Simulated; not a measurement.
**WS2 (fluorite type): from bands to localised orbitals**

Where do the localised orbitals of WS2 (fluorite type) sit, how far are they spread, and how do the settings change that? The runs, in order: PBE, anion s p, 6×6×6; PBE, anion s p, 4×4×4; PBE, anion s p, 8×8×8; PBE, anion p, 6×6×6; PBE, metal d and anion p, 6×6×6; PBE, metal d and anion p, disentangled, 6×6×6; PBE, metal d, 6×6×6; r2SCAN, anion s p, 6×6×6; r2SCAN, metal d, 6×6×6; r2SCAN, anion p, 6×6×6 (level, trial orbitals, Wannier mesh).

Method: plane waves, PAW.

1 further run of the same task is left out (it didn't finish). Runs told in other sessions of the task aren't counted.

**1. The structure to begin with**

The structure is cubic, space group Fm-3m (No. 225). Conventional cell: a = 5.862 Å, b = 5.862 Å, c = 5.862 Å, α = 90.00°, β = 90.00°, γ = 90.00°. W (site symmetry m-3m) is surrounded by 8 S at 2.54 Å. S (site symmetry -43m) has 4 W at 2.54 Å in its first shell of neighbours.

Structure file:

```cif
data_structure
_symmetry_space_group_name_H-M 'P 1'
_symmetry_Int_Tables_number 1
_cell_length_a 4.1453
_cell_length_b 4.1453
_cell_length_c 4.1453
_cell_angle_alpha 60.000
_cell_angle_beta 60.000
_cell_angle_gamma 60.000
_cell_volume 50.37
loop_
_atom_site_label
_atom_site_type_symbol
_atom_site_fract_x
_atom_site_fract_y
_atom_site_fract_z
_atom_site_occupancy
W1 W 0.00000 0.00000 0.00000 1
S1 S 0.25000 0.25000 0.25000 1
S2 S 0.75000 0.75000 0.75000 1
```

The cell was relaxed beforehand with r2SCAN; those runs aren't shown. No spin polarisation is used; should the compound be magnetic, its bands and low-energy spectrum would differ. No run includes spin-orbit coupling, which matters for W.

**2. PBE, anion s p, 6×6×6**

Input file input.yaml:

```yaml
crystal:
  lattice:
    - [0.0, 2.9311595465, 2.9311595465]
    - [2.9311595465, 0.0, 2.9311595465]
    - [2.9311595465, 2.9311595465, 0.0]
  atoms:
    - { symbol: W, position: [0.0, 0.0, 0.0] }
    - { symbol: S, position: [0.25, 0.25, 0.25] }
    - { symbol: S, position: [0.75, 0.75, 0.75] }
kpoints:
  mp_grid: { grid: [6, 6, 6] }
  band_path:
    path:
      - [[0.0, 0.0, 0.0], [0.5, 1.738346873353e-35, 0.5], [0.625, 0.25, 0.625]]
      - [[0.375, 0.375, 0.75], [0.0, 0.0, 0.0], [0.5, 0.5, 0.5], [0.5, 0.25, 0.75], [0.5, 1.738346873353e-35, 0.5]]
    npoints: 10
hamiltonian:
  xc: pbe
scf:
  occupations: { method: fermi_dirac, width: 0.02 }
  n_extra_bands: 6
output:
  forces: false
  stress: false
  eigenvalues: true
  wannier:
    kmesh: [6, 6, 6]
    projections: [{ species: S, l: s, shell: 3 }, { species: S, l: p, shell: 3 }]
    minimise: true
    write_hr: true
    conv_tol: 1.0e-08
    max_iter: 3000
```

Run with:

```bash
> dft run input.yaml --threads 4 --pin off --max-ram 3686MiB --backend cpu --events-out ev --progress --plain --runs-dir out
```

Standard output:

```text
Warning: RAYON_NUM_THREADS=4 ignored (pool sized by the plan → 4); use --threads N
scf.n_extra_bands = 6 over 13 filled bands (N_el = 26.0): the run solves 19 bands
Engine: dft, aarch64-unknown-linux-gnu
Pseudopotentials: kind: paw
Pseudopotential: W, paw, valence charge 14, recommended cutoff 420 eV (normal), W.paw
Pseudopotential: S, paw, valence charge 6, recommended cutoff 420 eV (normal), S.paw
Functional definition: PBE
  parameter kappa = 0.804
  parameter beta = 0.06672455060314922
  exchange = pbe_x(kappa = kappa, mu = beta*pi^2/3)
  correlation = pbe_c(beta = beta)
Crystal: 3 atoms, lattice volume = 50.367 Å³
Basis set: ecut = 420 eV, 941 PW (Γ)
Bands: 19, of which v1, the nominal top of the filled ones, is band 13 counted from 1 (12 counted from 0)
Symmetry: 48 space group operations
Space group: Fm-3m (ITA 225), of the structure as read, at distance tolerance 3.7e-5 Å
k-points: 16 of 216
Non-local potential: W, projectors of the file, l = 0: 3, l = 1: 2, l = 2: 2, l = 3: 1
Non-local potential: S, projectors of the file, l = 0: 2, l = 1: 2, l = 2: 2
PAW form: soft (Blöchl's): semilocal exchange-correlation on the pseudo side does not see the compensation charge
PAW one-centre angular grid: W, 590 points (default); XC on 64 Gauss nodes
PAW one-centre angular grid: S, 110 points (default); XC on 64 Gauss nodes
Initial density: superposition of atomic densities (neutral atoms: chi_scale 0, normalization atom), corrected by the library's trained network
Initial wavefunctions: pseudopotential atomic-orbital guess
Functional: x = pbe(κ = 0.804, μ = 0.2195149727645171), c = pbe(β = 0.06672455060314922)
SCF iter   1: F=—  HF=-12188.896051 eV  |F-HF|=—  |Δ(HF+E_count)|=         —  Δρ=7.03e-3  dr2=1.63e-2  ethr=1.77e-3  ⟨swp⟩=6.1  Hψ=1723  notcnv=0
preconditioner: auto → LDOS  [metal: Δε(μ)=0.016 eV  Ē_g=9.700 eV  σ=0.020 eV  W_gap=0.19  n_scr=14 (ndim 8)  ℏωp=22.2 eV  f_vac=0.023  D(μ)=5.81/eV (n_scr^D=64)  β→1.0]
SCF iter   2: F=—  HF=-12188.899312 eV  |F-HF|=—  |Δ(HF+E_count)|=   3.26e-3  Δρ=2.30e-3  dr2=3.69e-3  ethr=6.26e-5  ⟨swp⟩=2.3  Hψ=588  notcnv=0  defer=18
SCF iter   3: F=—  HF=-12188.899476 eV  |F-HF|=—  |Δ(HF+E_count)|=   1.64e-4  Δρ=1.10e-3  dr2=5.19e-4  ethr=1.42e-5  ⟨swp⟩=2.6  Hψ=470  notcnv=0  defer=18
SCF iter   4: F=—  HF=-12188.899467 eV  |F-HF|=—  |Δ(HF+E_count)|=   9.61e-6  Δρ=4.48e-4  dr2=1.86e-4  ethr=2.00e-6  ⟨swp⟩=2.6  Hψ=452  notcnv=0  defer=18
SCF iter   5: F=—  HF=-12188.899436 eV  |F-HF|=—  |Δ(HF+E_count)|=   3.10e-5  Δρ=9.16e-5  dr2=6.16e-6  ethr=7.14e-7  ⟨swp⟩=2.3  Hψ=427  notcnv=0  defer=18
SCF iter   6: F=—  HF=-12188.899434 eV  |F-HF|=—  |Δ(HF+E_count)|=   1.26e-6  Δρ=1.89e-5  dr2=2.68e-7  ethr=2.37e-8  ⟨swp⟩=2.0  Hψ=415  notcnv=0  defer=18
SCF iter   7: F=-12188.899434 eV  HF=-12188.899434 eV  |F-HF|=5.17e-9  |Δ(HF+E_count)|=   8.49e-8  Δρ=4.80e-6  dr2=1.21e-8  ethr=3.85e-10  ⟨swp⟩=7.1  Hψ=1026  notcnv=0
SCF 1 converged in 7 iterations: F = -12188.899434 eV  dr2 = 1.21e-8
NSCF: frozen V_eff on 62 k-points
NSCF: frozen V_eff on 19 k-points
the Wannier pass solved 19 of the 216 points of its mesh, and has the states at the others by symmetry: states obtained by the crystal's operations at points that were solved too leave a residual of 2.43e-13 eV (read by the count's bands and the next), within 4.17e-6 eV
NSCF: frozen V_eff on 19 k-points
the Wannier pass solved 19 of the 216 points of its mesh, and has the states at the others by symmetry: states obtained by the crystal's operations at points that were solved too leave a residual of 2.94e-13 eV (read by the count's bands and the next), within 4.17e-6 eV
SCF converged after 7 iterations
Free energy (F): -12188.899434 eV
Harris-Foulkes:  -12188.899434 eV  (|F-HF|=5.17e-9)
Internal energy: -12188.892067 eV  (E = F + TS)
E sigma→0 (E₀):  -12188.895751 eV
Entropy (-TS):   -0.007367 eV (-2.456 meV/atom)
Fermi energy:    12.817427 eV
--- Per-component energies (eV) ---
  E_band       = -151.619111
  E_kinetic    = 665.876971
  E_local      = -1178.151378  (includes V_loc(G=0)·N_el)
  E_nonlocal   = 58.622210
  E_hartree    = 425.662061
  E_xc         = -461.245078
  E_vxc        = -414.023626  (∫ρ·V_xc dr)
  E_paw        = -9763.284655  (= ΣΔE_a)
  E_vpaw       = -135.270025  (= ΣTr[D̂ρ^β])
  E_aug_tail   = -0.000051  (compensation charges beyond the density's cutoff)
  E_ewald      = -1936.372146
  E_smearing   = -0.007367  (= −TS)
  E_closure    = -0.000000  (closes the sum)
  Σ components = -12188.899434   (vs F -12188.899434, Δ=0.00e0)
--- Band table (eV; the first three rows and the last of 16) ---
  k-point 0: bands = ["-61.4491", "-25.6848", "-25.6848", "-25.6848", "-3.0968", "1.7683", "6.3668", "6.3668", "6.3668", "11.7582", "11.7582", "11.9955", "11.9955", "11.9955", "17.4051", "17.4051", "17.4051", "17.7465", "17.7465"]
  k-point 1: bands = ["-61.4490", "-25.6923", "-25.6859", "-25.6859", "-2.7989", "1.1747", "6.5715", "6.5715", "7.2695", "10.5716", "10.5716", "10.9497", "12.9907", "12.9907", "15.3116", "16.7105", "16.7105", "18.9384", "18.9384"]
  k-point 2: bands = ["-61.4488", "-25.7072", "-25.6882", "-25.6882", "-2.0206", "0.1544", "7.0361", "7.0361", "8.6725", "9.2588", "9.7398", "9.7398", "12.8033", "12.8033", "14.4815", "17.0009", "17.0009", "19.5557", "20.6492"]
  k-point 15: bands = ["-61.4486", "-25.7102", "-25.7003", "-25.6954", "-0.8042", "-0.4489", "5.1321", "6.4798", "8.0388", "9.4011", "10.1255", "12.4017", "13.1705", "13.2195", "14.9813", "15.4979", "16.8784", "18.6662", "20.3994"]
Wannier search: line search 1 of at most 3000: gauge-dependent spread (as the search counts it) 5.2808163 Å², largest recent change 4.5e-1 Å² and fall left 4.2e-4 Å² against conv_tol 1.0e-8 Å², 0 stops escaped
```

Wall time 1.9 s (4 threads of Arm Neoverse V2, shared host); peak memory 0.39 GiB.

wannier.win names the bands that the functions span: 5-6, combinations of 7-14 (counted from 1; 13 are filled by count, though the bands overlap). Combinations are drawn from entangled bands, so such a model needn't follow any one band.

The head of wannier.spreads.toml:

```toml
omega_i_ang2 = 13.83252310573036
omega_d_ang2 = 0.015084807589599682
omega_od_ang2 = 1.5637420735963412
omega_total_ang2 = 15.411349986916301
least_projectability = 0.5767423508077874
b_vectors_match_mmn = true
n_iter = 22
converged = true
rejected_fitted_steps = 0
```

The functions (centres in Å, on-site energies from the highest level of the last filled band):

| n | x | y | z | spread (Å²) | on-site (eV) | nearest atoms | distance (Å) |
| --- | --- | --- | --- | --- | --- | --- | --- |
| 1 | 1.878 | 1.878 | 1.053 | 1.926 | -6.890 | S2 | 0.71 |
| 2 | 3.984 | 4.809 | 3.984 | 1.926 | -6.890 | S3 | 0.71 |
| 3 | 1.053 | 1.878 | 1.878 | 1.926 | -6.890 | S2 | 0.71 |
| 4 | 1.053 | 1.053 | 1.053 | 1.926 | -6.890 | S2 | 0.71 |
| 5 | 1.878 | 1.053 | 1.878 | 1.926 | -6.890 | S2 | 0.71 |
| 6 | 4.809 | 4.809 | 4.809 | 1.926 | -6.890 | S3 | 0.71 |
| 7 | 4.809 | 3.984 | 3.984 | 1.926 | -6.890 | S3 | 0.71 |
| 8 | 3.984 | 3.984 | 4.809 | 1.926 | -6.890 | S3 | 0.71 |

The largest hoppings ⟨m, 0|H|n, R⟩, one of each Hermitian pair (signs follow the phases of the functions):

| m | n | R | distance (Å) | t (eV) |
| --- | --- | --- | --- | --- |
| 1 | 4 | 0 0 0 | 1.17 | 2.289 |
| 2 | 8 | 0 0 0 | 1.17 | 2.289 |
| 4 | 5 | 0 0 0 | 1.17 | -2.289 |
| 2 | 6 | 0 0 0 | 1.17 | -2.289 |
| 1 | 5 | 0 0 0 | 1.17 | 2.289 |
| 7 | 8 | 0 0 0 | 1.17 | 2.289 |
| 2 | 7 | 0 0 0 | 1.17 | -2.289 |
| 3 | 4 | 0 0 0 | 1.17 | 2.289 |

Interpolated bands at the corners of the path, eV from the highest level of the last filled band:

| point | e1 | e2 | e3 | e4 | e5 | e6 | e7 | e8 |
| --- | --- | --- | --- | --- | --- | --- | --- | --- |
| Γ | -16.28 | -11.42 | -6.82 | -6.82 | -6.82 | -1.19 | -1.19 | -1.19 |
| X | -14.14 | -13.43 | -8.47 | -5.82 | -5.82 | -3.11 | -3.11 | 0.31 |
| U | -13.95 | -13.74 | -7.95 | -6.23 | -5.58 | -3.89 | -2.92 | -0.45 |
| K | -13.95 | -13.74 | -7.95 | -6.23 | -5.58 | -3.89 | -2.92 | -0.45 |
| Γ | -16.28 | -11.42 | -6.82 | -6.82 | -6.82 | -1.19 | -1.19 | -1.19 |
| L | -14.47 | -13.78 | -5.89 | -5.89 | -4.93 | -3.71 | -3.68 | -3.68 |
| W | -13.82 | -13.82 | -7.77 | -7.15 | -4.47 | -4.47 | -3.07 | -0.04 |
| X | -14.14 | -13.43 | -8.47 | -5.82 | -5.82 | -3.11 | -3.11 | 0.31 |

Along the path each interpolated band stays within 0.00, 0.00, 0.01, 0.02, 0.02, 0.27, 0.24, 0.11 eV of the nearest computed level, from the lowest band up.

**3. PBE, anion s p, 4×4×4**

input.yaml: that of step 2 with these lines changed.

```diff
@@ -26,3 +26,3 @@
   wannier:
-    kmesh: [6, 6, 6]
+    kmesh: [4, 4, 4]
     projections: [{ species: S, l: s, shell: 3 }, { species: S, l: p, shell: 3 }]
```

Run with:

```bash
> dft run input.yaml --threads 4 --pin off --max-ram 3686MiB --backend cpu --events-out ev --progress --plain --runs-dir out
```

Standard output, shortened:

```text
Warning: RAYON_NUM_THREADS=4 ignored (pool sized by the plan → 4); use --threads N
scf.n_extra_bands = 6 over 13 filled bands (N_el = 26.0): the run solves 19 bands
[...]
[... 4 set-up lines as earlier in the session ...]
[...]
Crystal: 3 atoms, lattice volume = 50.367 Å³
[...]
Fermi energy:    12.817427 eV
[...]
--- Band table (eV; the first three rows and the last of 16) ---
  k-point 0: bands = ["-61.4491", "-25.6848", "-25.6848", "-25.6848", "-3.0968", "1.7683", "6.3668", "6.3668", "6.3668", "11.7582", "11.7582", "11.9955", "11.9955", "11.9955", "17.4051", "17.4051", "17.4051", "17.7465", "17.7465"]
[...]
Wannier search: line search 1 of at most 3000: gauge-dependent spread (as the search counts it) 5.0162203 Å², largest recent change 3.5e-1 Å² and fall left 4.5e-4 Å² against conv_tol 1.0e-8 Å², 0 stops escaped
```

It took 1.2 s on 4 threads of Arm Neoverse V2, shared host; peak memory 0.3 GiB.

wannier.win names the bands that the functions span: 5-6, combinations of 7-14 (counted from 1; 13 are filled by count, though the bands overlap). Combinations are drawn from entangled bands, so such a model needn't follow any one band.

The head of wannier.spreads.toml:

```toml
omega_i_ang2 = 11.723778444701011
omega_d_ang2 = 0.01072841928773155
omega_od_ang2 = 1.6652165262335938
omega_total_ang2 = 13.399723390222336
least_projectability = 0.5738095485974851
b_vectors_match_mmn = true
n_iter = 23
converged = true
rejected_fitted_steps = 0
```

The functions (centres in Å, on-site energies from the highest level of the last filled band):

| n | x | y | z | spread (Å²) | on-site (eV) | nearest atoms | distance (Å) |
| --- | --- | --- | --- | --- | --- | --- | --- |
| 1 | 1.056 | 1.056 | 1.056 | 1.675 | -6.891 | S2 | 0.71 |
| 2 | 4.806 | 3.988 | 3.988 | 1.675 | -6.891 | S3 | 0.71 |
| 3 | 1.875 | 1.056 | 1.875 | 1.675 | -6.891 | S2 | 0.71 |
| 4 | 1.056 | 1.875 | 1.875 | 1.675 | -6.891 | S2 | 0.71 |
| 5 | 1.875 | 1.875 | 1.056 | 1.675 | -6.891 | S2 | 0.71 |
| 6 | 4.806 | 4.806 | 4.806 | 1.675 | -6.891 | S3 | 0.71 |
| 7 | 3.988 | 4.806 | 3.988 | 1.675 | -6.891 | S3 | 0.71 |
| 8 | 3.988 | 3.988 | 4.806 | 1.675 | -6.891 | S3 | 0.71 |

Along the path each interpolated band stays within 0.02, 0.01, 0.05, 0.06, 0.06, 0.51, 0.32, 0.25 eV of the nearest computed level, from the lowest band up.

**4. PBE, anion s p, 8×8×8**

input.yaml: that of step 3 with these lines changed.

```diff
@@ -26,3 +26,3 @@
   wannier:
-    kmesh: [4, 4, 4]
+    kmesh: [8, 8, 8]
     projections: [{ species: S, l: s, shell: 3 }, { species: S, l: p, shell: 3 }]
@@ -32 +32,5 @@
     max_iter: 3000
+  write_density: true
+  write_potential: true
+  elf: true
+  volumetric_format: npy
```

Run with:

```bash
> dft run input.yaml --threads 4 --pin off --max-ram 3686MiB --backend cpu --events-out ev --progress --plain --runs-dir out
```

Standard output, shortened:

```text
Warning: RAYON_NUM_THREADS=4 ignored (pool sized by the plan → 4); use --threads N
scf.n_extra_bands = 6 over 13 filled bands (N_el = 26.0): the run solves 19 bands
[...]
[... 4 set-up lines as earlier in the session ...]
[...]
Crystal: 3 atoms, lattice volume = 50.367 Å³
[...]
Fermi energy:    12.817427 eV
[...]
--- Band table (eV; the first three rows and the last of 16) ---
  k-point 0: bands = ["-61.4491", "-25.6848", "-25.6848", "-25.6848", "-3.0968", "1.7683", "6.3668", "6.3668", "6.3668", "11.7582", "11.7582", "11.9955", "11.9955", "11.9955", "17.4051", "17.4051", "17.4051", "17.7465", "17.7465"]
[...]
Wannier search: line search 1 of at most 3000: gauge-dependent spread (as the search counts it) 5.4096679 Å², largest recent change 4.9e-1 Å² and fall left 3.2e-4 Å² against conv_tol 1.0e-8 Å², 0 stops escaped
```

It took 3.1 s on 4 threads of Arm Neoverse V2, shared host; peak memory 0.56 GiB.

wannier.win names the bands that the functions span: 5-6, combinations of 7-14 (counted from 1; 13 are filled by count, though the bands overlap). Combinations are drawn from entangled bands, so such a model needn't follow any one band.

The head of wannier.spreads.toml:

```toml
omega_i_ang2 = 15.222541126938495
omega_d_ang2 = 0.016282279277250244
omega_od_ang2 = 1.5307273574163351
omega_total_ang2 = 16.76955076363208
least_projectability = 0.5738095485999043
b_vectors_match_mmn = true
n_iter = 22
converged = true
rejected_fitted_steps = 1
```

The functions (centres in Å, on-site energies from the highest level of the last filled band):

| n | x | y | z | spread (Å²) | on-site (eV) | nearest atoms | distance (Å) |
| --- | --- | --- | --- | --- | --- | --- | --- |
| 1 | 1.880 | 1.880 | 1.051 | 2.096 | -6.892 | S2 | 0.72 |
| 2 | 3.983 | 4.811 | 3.983 | 2.096 | -6.892 | S3 | 0.72 |
| 3 | 1.051 | 1.880 | 1.880 | 2.096 | -6.892 | S2 | 0.72 |
| 4 | 1.051 | 1.051 | 1.051 | 2.096 | -6.892 | S2 | 0.72 |
| 5 | 1.880 | 1.051 | 1.880 | 2.096 | -6.892 | S2 | 0.72 |
| 6 | 4.811 | 4.811 | 4.811 | 2.096 | -6.892 | S3 | 0.72 |
| 7 | 4.811 | 3.983 | 3.983 | 2.096 | -6.892 | S3 | 0.72 |
| 8 | 3.983 | 3.983 | 4.811 | 2.096 | -6.892 | S3 | 0.72 |

Along the path each interpolated band stays within 0.00, 0.00, 0.02, 0.01, 0.01, 0.27, 0.24, 0.12 eV of the nearest computed level, from the lowest band up.

[end of part 1 of 4]
